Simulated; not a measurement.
# EuIrGe3: the cost of one run

Program: an electronic-structure code. Level of theory: DFT PBE+U (U_eff = 6 eV on Eu 4f), scalar-relativistic, plane waves, PAW. These are calculated values, not measurements.

These runs use a low cutoff (300 eV) and a coarse mesh on purpose, to show what cheap settings give: their numbers aren't properties of the material.

## 1. Starting point

Symmetry: I4mm, No. 107, tetragonal system. The conventional cell has a = 4.472 Å, b = 4.472 Å, c = 10.135 Å, α = 90.00°, β = 90.00°, γ = 90.00°. Around Eu (site symmetry 4mm) lie 12 Ge at 3.28 to 3.42 Å and 5 Ir at 3.52 Å. Around Ge (site symmetry 2mm) lie 2 Ir at 2.47 Å and 2 Ge at 2.77 Å. Ge (site symmetry 4mm) has 1 Ir at 2.40 Å as nearest neighbours. Ir (site symmetry 4mm) is surrounded by 5 Ge at 2.40 to 2.47 Å.

Coordinates:

```
CELL_PARAMETERS angstrom
-2.23615 2.23615 5.06737
2.23615 -2.23615 5.06737
2.23615 2.23615 -5.06737
ATOMIC_POSITIONS crystal
Eu 0.00035 0.00035 0.00000
Ge 0.24508 0.74508 0.50000
Ge 0.74508 0.24508 0.50000
Ge 0.58438 0.58438 0.00000
Ir 0.34772 0.34772 0.00000
```

The moments start at Eu 7.00 μB.

## 2. First run, at the start cell

input.yaml reads:

```yaml
crystal:
  lattice:
    - [-2.236154, 2.236154, 5.067373]
    - [2.236154, -2.236154, 5.067373]
    - [2.236154, 2.236154, -5.067373]
  atoms:
    - { symbol: Eu, position: [0.000351, 0.000351, 0.0], spin: 7.0 }
    - { symbol: Ge, position: [0.245076, 0.745076, 0.5] }
    - { symbol: Ge, position: [0.745076, 0.245076, 0.5] }
    - { symbol: Ge, position: [0.584381, 0.584381, 0.0] }
    - { symbol: Ir, position: [0.347716, 0.347716, 0.0] }
basis:
  ecutwfc: 300
  ecutrho_ratio: 4
kpoints:
  mp_grid: { grid: [4, 4, 4] }
hamiltonian:
  xc: pbe
  hubbard: { sites: [{ species: Eu, l: f, u_eff: 6.0 }] }
scf:
  occupations: { method: gaussian, width: 0.05 }
output:
  forces: true
  stress: true
  eigenvalues: true
  populations: true
  hubbard: { sites: [{ species: Eu, l: f }] }
magnetization:
  spin_polarized: true
```

Command:

```
$ dft run input.yaml --threads 4 --pin off --max-ram 10240MiB --backend cpu --events-out ev --progress --plain --runs-dir out
```

**Question.** How long does this run take on 4 threads of Intel Xeon 6975P-C (Granite Rapids), shared host, and how much memory does it need?

About 5.1 s, with a peak of 0.54 GiB.
